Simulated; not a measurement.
# Hg2Sb3I: a short molecular-dynamics run

A trajectory of Hg2Sb3I, an element-swapped structure with 12 atoms that was not relaxed first: 60 steps of 1 fs at constant energy, with velocities drawn for 300 K.

Program: an electronic-structure code. Level of theory: DFT PBE, plane waves, PAW, scalar-relativistic, no spin polarisation. These are calculated values, not measurements.

## 1. The starting structure

The cell holds 12 atoms (Hg4I2Sb6): a = 6.726 Å, b = 6.726 Å, c = 8.374 Å, α = 82.99°, β = 82.99°, γ = 97.35°.

Coordinates:

```
CELL_PARAMETERS angstrom
4.44167 5.05137 0.00000
4.44167 -5.05137 0.00000
1.54753 0.00000 -8.22943
ATOMIC_POSITIONS crystal
Hg 0.38950 0.10070 0.71000
Hg 0.89930 0.61050 0.79000
Hg 0.61050 0.89930 0.29000
Hg 0.10070 0.38950 0.21000
Sb 0.17150 0.07710 0.03070
Sb 0.92290 0.82850 0.46930
Sb 0.82850 0.92290 0.96930
Sb 0.07710 0.17150 0.53070
Sb 0.79050 0.20950 0.75000
Sb 0.20950 0.79050 0.25000
I 0.37360 0.62640 0.75000
I 0.62640 0.37360 0.25000
```

## 2. Molecular dynamics

input.yaml

```yaml
crystal:
  lattice:
    - [4.441668, 5.051371, 0.0]
    - [4.441668, -5.051371, 0.0]
    - [1.547529, 0.0, -8.229428]
  atoms:
    - { symbol: Hg, position: [0.3895, 0.1007, 0.71] }
    - { symbol: Hg, position: [0.8993, 0.6105, 0.79] }
    - { symbol: Hg, position: [0.6105, 0.8993, 0.29] }
    - { symbol: Hg, position: [0.1007, 0.3895, 0.21] }
    - { symbol: Sb, position: [0.1715, 0.0771, 0.0307] }
    - { symbol: Sb, position: [0.9229, 0.8285, 0.4693] }
    - { symbol: Sb, position: [0.8285, 0.9229, 0.9693] }
    - { symbol: Sb, position: [0.0771, 0.1715, 0.5307] }
    - { symbol: Sb, position: [0.7905, 0.2095, 0.75] }
    - { symbol: Sb, position: [0.2095, 0.7905, 0.25] }
    - { symbol: I, position: [0.3736, 0.6264, 0.75] }
    - { symbol: I, position: [0.6264, 0.3736, 0.25] }
kpoints:
  mp_grid: { grid: [2, 2, 2] }
magnetization:
  spin_polarized: false
scf:
  occupations: { method: gaussian, width: 0.1 }
hamiltonian:
  pseudopotentials: { kind: paw }
  xc: pbe
basis:
  ecutwfc: 420
md:
  timestep: 1.0
  n_steps: 60
  ensemble: nve
  temperature: 300.0
  initial_velocities: maxwell_boltzmann
  seed: 152801
```

Run with:

```sh
dft run input.yaml --threads 2 --pin off --max-ram 2560MiB --backend cpu --events-out ev --progress --plain --runs-dir out
```

What it wrote, shortened:

```text
Warning: md: disabling space-group detection — thermal motion breaks the input geometry's symmetry, so no spatial operation reduces the k-mesh or symmetrises the density; time reversal is kept, so that k and −k are solved as one point where they differ and the mesh holds both, and exact [...]
Warning: RAYON_NUM_THREADS=2 ignored (pool sized by the plan → 2); use --threads N
[...]
Pseudopotentials: kind: paw
Pseudopotential: Hg, paw, valence charge 20, recommended cutoff 420 eV (normal), Hg.paw
Pseudopotential: Sb, paw, valence charge 15, recommended cutoff 420 eV (normal), Sb.paw
Pseudopotential: I, paw, valence charge 17, recommended cutoff 420 eV (normal), I.paw
Functional definition: PBE
[...]
Crystal: 12 atoms, lattice volume = 369.279 Å³
Basis set: ecut = 420 eV, 7199 PW (Γ), exchange–correlation on 90×90×120 points (8 copies of the dense FFT grid, shifted against one another)
Bands: 123, of which v1, the nominal top of the filled ones, is band 102 counted from 1 (101 counted from 0)
Symmetry: 1 space group operations
k-points: 8
[...]
SCF iter   1: F=—  HF=-109184.274991 eV  |F-HF|=—  |Δ(HF+E_count)|=         —  Δρ=1.86e-3  dr2=2.30e-2  ethr=1.77e-3  ⟨swp⟩=7.6  Hψ=4149  notcnv=0  defer=30
[...]
md step     0: t =     0.00 fs  T =   300.0 K  F+E_penalty+E_count = -109184.27238474 eV  E_kin = 0.426558 eV  conserved = -109183.84582675 eV  (8 SCF iters)
[...]
md step     2: t =     2.00 fs  T =   321.9 K  F+E_penalty+E_count = -109184.30347280 eV  E_kin = 0.457631 eV  conserved = -109183.84584215 eV  (5 SCF iters)
[...]
md step     4: t =     4.00 fs  T =   360.8 K  F+E_penalty+E_count = -109184.35884036 eV  E_kin = 0.512970 eV  conserved = -109183.84587044 eV  (5 SCF iters)
[...]
md step     6: t =     6.00 fs  T =   415.5 K  F+E_penalty+E_count = -109184.43667045 eV  E_kin = 0.590760 eV  conserved = -109183.84591013 eV  (2 SCF iters)
md step     7: t =     7.00 fs  T =   448.2 K  F+E_penalty+E_count = -109184.48323452 eV  E_kin = 0.637301 eV  conserved = -109183.84593372 eV  (2 SCF iters)
md step     8: t =     8.00 fs  T =   484.2 K  F+E_penalty+E_count = -109184.53440112 eV  E_kin = 0.688442 eV  conserved = -109183.84595944 eV  (2 SCF iters)
```

## 3. The output, continued

The log, continued, shortened:

```text
md step     9: t =     9.00 fs  T =   523.1 K  F+E_penalty+E_count = -109184.58975224 eV  E_kin = 0.743765 eV  conserved = -109183.84598699 eV  (2 SCF iters)
[...]
md step    22: t =    22.00 fs  T =  1138.8 K  F+E_penalty+E_count = -109185.46565490 eV  E_kin = 1.619284 eV  conserved = -109183.84637093 eV  (3 SCF iters)
[...]
md step    35: t =    35.00 fs  T =  1490.8 K  F+E_penalty+E_count = -109185.96615009 eV  E_kin = 2.119684 eV  conserved = -109183.84646614 eV  (2 SCF iters)
[...]
md step    48: t =    48.00 fs  T =  1337.0 K  F+E_penalty+E_count = -109185.74729151 eV  E_kin = 1.901006 eV  conserved = -109183.84628507 eV  (2 SCF iters)
[...]
md step    59: t =    59.00 fs  T =   990.4 K  F+E_penalty+E_count = -109185.25425964 eV  E_kin = 1.408145 eV  conserved = -109183.84611456 eV  (2 SCF iters)
[...]
md step    60: t =    60.00 fs  T =   957.2 K  F+E_penalty+E_count = -109185.20705478 eV  E_kin = 1.360953 eV  conserved = -109183.84610218 eV  (6 SCF iters)
SCF converged after 6 iterations
Free energy (F): -109185.207055 eV
[...]
E sigma→0 (E₀):  -109185.207049 eV
Entropy (-TS):   -0.000011 eV (-0.001 meV/atom)
Fermi energy:    9.804221 eV
[...]
--- Forces (eV/Å), atoms counted from 1 ---
  atom   1  Hg    -0.91027399    -0.02662112     0.29130929
  atom   2  Hg     0.34648073     0.09125575    -0.26209846
  atom   3  Hg     0.22303544    -0.29228615    -0.35756615
  atom   4  Hg    -0.19202316    -0.31790287     0.22646790
  atom   5  Sb    -1.71750411     1.20084384    -0.02417292
  atom   6  Sb     1.69344234     0.55494116     0.04750858
  atom   7  Sb     1.40881728    -0.51825848     0.43193551
  atom   8  Sb    -1.86159879    -0.57187522    -0.15658955
[...]
--- MD trajectory: 60 steps, t = 0.0 → 60.0 fs ---
  final state: T = 957.2 K   F+E_penalty+E_count = -109185.20705478 eV   E_kin = 1.360953 eV
  conserved energy: peak-to-peak 6.512e-4 eV (5.426e-5 eV/atom) over 60.0 fs
```

It took 3.6 min on 2 threads of Intel Xeon Platinum 8375C at 2.90GHz (Ice Lake), shared host; peak memory 1.2 GiB.

## 4. The trajectory

One step in 3; energies are changes from step 0; msd is the mean square displacement from the start, the centre of mass held:

| time (fs) | T (K) | potential energy change (meV/atom) | total energy change (meV/atom) | msd Sb (Å²) | msd I (Å²) | msd Hg (Å²) |
| --- | --- | --- | --- | --- | --- | --- |
| 0.0 | 300 | 0.0 | 0.00 | 0.000 | 0.000 | 0.000 |
| 3.0 | 339 | -4.7 | 0.00 | 0.000 | 0.000 | 0.000 |
| 6.0 | 415 | -13.7 | -0.01 | 0.000 | 0.000 | 0.000 |
| 9.0 | 523 | -26.4 | -0.01 | 0.001 | 0.001 | 0.000 |
| 12.0 | 654 | -42.0 | -0.02 | 0.001 | 0.002 | 0.000 |
| 15.0 | 800 | -59.2 | -0.03 | 0.002 | 0.002 | 0.001 |
| 18.0 | 949 | -77.0 | -0.04 | 0.004 | 0.003 | 0.001 |
| 21.0 | 1093 | -94.1 | -0.04 | 0.006 | 0.005 | 0.002 |
| 24.0 | 1224 | -109.5 | -0.05 | 0.009 | 0.006 | 0.002 |
| 27.0 | 1333 | -122.5 | -0.05 | 0.013 | 0.008 | 0.003 |
| 30.0 | 1416 | -132.3 | -0.05 | 0.018 | 0.010 | 0.003 |
| 33.0 | 1471 | -138.8 | -0.05 | 0.023 | 0.012 | 0.004 |
| 36.0 | 1496 | -141.7 | -0.05 | 0.030 | 0.014 | 0.005 |
| 39.0 | 1492 | -141.3 | -0.05 | 0.037 | 0.016 | 0.005 |
| 42.0 | 1462 | -137.7 | -0.05 | 0.045 | 0.018 | 0.006 |
| 45.0 | 1409 | -131.4 | -0.04 | 0.054 | 0.021 | 0.007 |
| 48.0 | 1337 | -122.9 | -0.04 | 0.064 | 0.024 | 0.008 |
| 51.0 | 1251 | -112.8 | -0.03 | 0.073 | 0.027 | 0.010 |
| 54.0 | 1157 | -101.5 | -0.03 | 0.083 | 0.030 | 0.011 |
| 57.0 | 1057 | -89.8 | -0.03 | 0.093 | 0.033 | 0.012 |
| 60.0 | 957 | -77.9 | -0.02 | 0.103 | 0.036 | 0.014 |

time (fs), T (K) and a bar:
```
      0.0        300 
      3.0        339 #
      5.0        386 ##
      8.0        484 #####
     10.0        565 #######
     13.0        702 ##########
     16.0        849 ##############
     18.0        949 ################
     21.0       1093 ####################
     23.0       1182 ######################
     26.0       1299 #########################
     29.0       1392 ###########################
     31.0       1438 #############################
     34.0       1483 ##############################
     37.0       1498 ##############################
     39.0       1492 ##############################
     42.0       1462 #############################
     44.0       1429 ############################
     47.0       1363 ###########################
     50.0       1281 #########################
     52.0       1221 #######################
     55.0       1124 #####################
     57.0       1057 ###################
     60.0        957 ################
```

Pair distribution over the second half of the run:

| r (Å) | g Sb–Sb | g Hg–Sb |
| --- | --- | --- |
| 0.68 | 0.00 | 0.00 |
| 0.84 | 0.00 | 0.00 |
| 1.00 | 0.00 | 0.00 |
| 1.16 | 0.00 | 0.00 |
| 1.32 | 0.00 | 0.00 |
| 1.48 | 0.00 | 0.00 |
| 1.64 | 0.00 | 0.00 |
| 1.80 | 0.00 | 0.00 |
| 1.96 | 0.00 | 0.00 |
| 2.12 | 0.00 | 0.00 |
| 2.28 | 0.00 | 0.00 |
| 2.44 | 0.00 | 0.02 |
| 2.60 | 0.49 | 4.82 |
| 2.76 | 3.69 | 5.63 |
| 2.92 | 4.21 | 1.92 |
| 3.08 | 0.65 | 0.00 |
| 3.24 | 0.00 | 0.00 |

First peaks of g(r) (not always the tallest), and, where a minimum follows, the mean number of second-named atoms round a first-named one up to the next minimum:

| pair | peak (Å) | height | minimum (Å) | neighbours |
| --- | --- | --- | --- | --- |
| Sb–Sb | 2.84 | 4.7 | - | - |
| Hg–Sb | 2.68 | 7.2 | - | - |

## 5. Snapshots as a file

Positions (Å) and forces (eV/Å):

```xyz
12
Lattice="4.442 5.051 0.000 4.442 -5.051 0.000 1.548 0.000 -8.229" Properties=species:S:1:pos:R:3:forces:R:3 pbc="T T T" time_fs=8.0 T=484 dE=-0.2620
Hg    3.283    1.448   -5.829   -0.038    0.114    0.220
Hg    7.922    1.464   -6.514   -0.034    0.132   -0.214
Hg    7.154   -1.454   -2.393   -0.072   -0.186   -0.212
Hg    2.492   -1.456   -1.720    0.045   -0.173    0.229
Sb    1.163    0.462   -0.249    3.219   -0.161    1.207
Sb    8.488    0.482   -3.855   -2.914   -0.758   -1.698
Sb    9.275   -0.474   -7.977   -3.353    0.503   -1.429
Sb    1.947   -0.486   -4.369    2.884    0.689    1.538
Sb    5.584    2.925   -6.167    0.080   -3.557   -0.032
Sb    4.814   -2.919   -2.067    0.239    3.427    0.395
I     5.612   -1.278   -6.190   -0.009   -0.172    0.005
I     4.857    1.284   -2.047   -0.047    0.142   -0.011
12
Lattice="4.442 5.051 0.000 4.442 -5.051 0.000 1.548 0.000 -8.229" Properties=species:S:1:pos:R:3:forces:R:3 pbc="T T T" time_fs=15.0 T=800 dE=-0.7107
Hg    3.289    1.439   -5.817   -0.117    0.086    0.202
Hg    7.916    1.469   -6.526   -0.026    0.125   -0.190
Hg    7.153   -1.450   -2.399   -0.096   -0.224   -0.187
Hg    2.482   -1.453   -1.712    0.051   -0.205    0.209
Sb    1.187    0.448   -0.240    2.599    0.154    0.944
Sb    8.461    0.484   -3.856   -2.153   -0.791   -1.686
Sb    9.258   -0.469   -7.983   -2.831    0.413   -1.253
Sb    1.977   -0.491   -4.365    2.097    0.685    1.418
Sb    5.567    2.901   -6.162    0.182   -2.963   -0.056
Sb    4.802   -2.890   -2.074    0.400    2.779    0.610
I     5.621   -1.280   -6.206   -0.017   -0.192    0.011
I     4.882    1.290   -2.039   -0.088    0.132   -0.021
12
Lattice="4.442 5.051 0.000 4.442 -5.051 0.000 1.548 0.000 -8.229" Properties=species:S:1:pos:R:3:forces:R:3 pbc="T T T" time_fs=22.0 T=1139 dE=-1.1933
Hg    3.295    1.431   -5.804   -0.221    0.052    0.198
Hg    7.910    1.475   -6.538   -0.006    0.116   -0.180
Hg    7.152   -1.447   -2.406   -0.103   -0.257   -0.176
Hg    2.473   -1.452   -1.703    0.044   -0.238    0.192
Sb    1.220    0.434   -0.228    1.759    0.426    0.705
Sb    8.425    0.482   -3.864   -1.301   -0.663   -1.496
Sb    9.230   -0.463   -7.994   -2.064    0.281   -0.986
Sb    2.016   -0.494   -4.355    1.223    0.560    1.169
Sb    5.552    2.866   -6.158    0.323   -2.110   -0.081
Sb    4.792   -2.851   -2.078    0.500    1.927    0.671
I     5.629   -1.283   -6.222   -0.026   -0.217    0.016
I     4.906    1.297   -2.030   -0.128    0.125   -0.032
12
Lattice="4.442 5.051 0.000 4.442 -5.051 0.000 1.548 0.000 -8.229" Properties=species:S:1:pos:R:3:forces:R:3 pbc="T T T" time_fs=30.0 T=1416 dE=-1.5881
Hg    3.301    1.421   -5.789   -0.372    0.006    0.207
Hg    7.904    1.481   -6.553    0.033    0.106   -0.181
Hg    7.151   -1.444   -2.414   -0.087   -0.289   -0.181
Hg    2.463   -1.450   -1.693    0.020   -0.276    0.176
Sb    1.266    0.421   -0.210    0.727    0.687    0.488
Sb    8.378    0.477   -3.879   -0.362   -0.380   -1.150
Sb    9.189   -0.455   -8.012   -1.084    0.092   -0.629
Sb    2.065   -0.495   -4.338    0.262    0.318    0.813
Sb    5.536    2.817   -6.153    0.524   -1.008   -0.118
Sb    4.783   -2.797   -2.080    0.548    0.877    0.598
I     5.638   -1.287   -6.240   -0.035   -0.250    0.024
I     4.933    1.305   -2.020   -0.173    0.117   -0.047
12
Lattice="4.442 5.051 0.000 4.442 -5.051 0.000 1.548 0.000 -8.229" Properties=species:S:1:pos:R:3:forces:R:3 pbc="T T T" time_fs=38.0 T=1496 dE=-1.7015
Hg    3.306    1.411   -5.773   -0.546   -0.038    0.227
Hg    7.897    1.488   -6.568    0.089    0.099   -0.192
Hg    7.149   -1.442   -2.423   -0.042   -0.311   -0.205
Hg    2.453   -1.450   -1.682   -0.022   -0.311    0.165
Sb    1.316    0.411   -0.191   -0.208    0.902    0.325
Sb    8.330    0.471   -3.900    0.436   -0.050   -0.772
Sb    9.142   -0.446   -8.032   -0.173   -0.109   -0.275
Sb    2.116   -0.494   -4.317   -0.555    0.038    0.468
Sb    5.523    2.762   -6.149    0.734    0.052   -0.164
Sb    4.776   -2.739   -2.079    0.547   -0.098    0.454
I     5.648   -1.292   -6.258   -0.042   -0.281    0.032
I     4.959    1.314   -2.011   -0.218    0.107   -0.063
12
Lattice="4.442 5.051 0.000 4.442 -5.051 0.000 1.548 0.000 -8.229" Properties=species:S:1:pos:R:3:forces:R:3 pbc="T T T" time_fs=45.0 T=1409 dE=-1.5767
Hg    3.309    1.402   -5.759   -0.700   -0.063    0.249
Hg    7.892    1.494   -6.582    0.155    0.096   -0.208
Hg    7.147   -1.442   -2.431    0.022   -0.320   -0.240
Hg    2.444   -1.450   -1.672   -0.073   -0.332    0.166
Sb    1.359    0.406   -0.172   -0.865    1.049    0.211
Sb    8.289    0.465   -3.922    0.982    0.210   -0.467
Sb    9.099   -0.439   -8.051    0.486   -0.270   -0.001
Sb    2.159   -0.492   -4.297   -1.117   -0.195    0.214
Sb    5.514    2.714   -6.146    0.892    0.849   -0.207
Sb    4.773   -2.688   -2.076    0.521   -0.813    0.322
I     5.656   -1.298   -6.274   -0.045   -0.305    0.041
I     4.982    1.322   -2.002   -0.259    0.094   -0.079
12
Lattice="4.442 5.051 0.000 4.442 -5.051 0.000 1.548 0.000 -8.229" Properties=species:S:1:pos:R:3:forces:R:3 pbc="T T T" time_fs=52.0 T=1221 dE=-1.3095
Hg    3.310    1.394   -5.744   -0.828   -0.064    0.271
Hg    7.886    1.501   -6.596    0.237    0.094   -0.230
Hg    7.146   -1.441   -2.439    0.107   -0.315   -0.289
Hg    2.435   -1.451   -1.662   -0.130   -0.338    0.182
Sb    1.399    0.405   -0.152   -1.352    1.150    0.105
Sb    8.252    0.459   -3.946    1.385    0.410   -0.204
Sb    9.059   -0.432   -8.070    0.995   -0.405    0.228
Sb    2.197   -0.492   -4.275   -1.535   -0.395    0.014
Sb    5.509    2.669   -6.144    0.992    1.487   -0.242
Sb    4.772   -2.640   -2.072    0.475   -1.376    0.209
I     5.664   -1.305   -6.289   -0.044   -0.321    0.051
I     5.003    1.331   -1.995   -0.301    0.074   -0.095
12
Lattice="4.442 5.051 0.000 4.442 -5.051 0.000 1.548 0.000 -8.229" Properties=species:S:1:pos:R:3:forces:R:3 pbc="T T T" time_fs=60.0 T=957 dE=-0.9347
Hg    3.309    1.383   -5.726   -0.910   -0.027    0.291
Hg    7.881    1.508   -6.613    0.346    0.091   -0.262
Hg    7.144   -1.442   -2.450    0.223   -0.292   -0.358
Hg    2.424   -1.453   -1.649   -0.192   -0.318    0.226
Sb    1.438    0.410   -0.129   -1.718    1.201   -0.024
Sb    8.216    0.455   -3.974    1.693    0.555    0.048
Sb    9.018   -0.427   -8.091    1.409   -0.518    0.432
Sb    2.234   -0.493   -4.251   -1.862   -0.572   -0.157
Sb    5.508    2.625   -6.143    1.004    2.010   -0.261
Sb    4.772   -2.593   -2.067    0.399   -1.840    0.116
I     5.672   -1.314   -6.307   -0.040   -0.329    0.063
I     5.026    1.341   -1.986   -0.353    0.039   -0.114
```

## 6. Summary of results

| quantity | value |
| --- | --- |
| length | 60 steps of 1 fs |
| temperature, first and last step | 300 and 957 K |
| temperature, second half | mean 1328 K, from 957 to 1498 K |
| potential energy, second half | -122 meV/atom from the start |
| largest change of the total energy | 0.05 meV/atom |
| mean square displacement, second half | Sb 0.056, I 0.022, Hg 0.008 Å² |

In words: The temperature starts at 300 K and averages 1328 K in the second half, where it ranges from 957 to 1498 K; the start was no minimum (force components up to 3.8 eV/Å), and the potential energy that it sheds (122 meV/atom) turns into motion. The total energy strays from its start by at most 0.05 meV/atom, under 0.1 % of the mean kinetic energy, so a step of 1 fs is short enough over this time. No atom gets farther than 0.35 Å from its start, with the drift of the whole removed, against a typical distance of 2.7 Å between sites at the start. Averages from a run of 60 fs with 12 atoms are rough. The k-mesh is coarse for this cell.
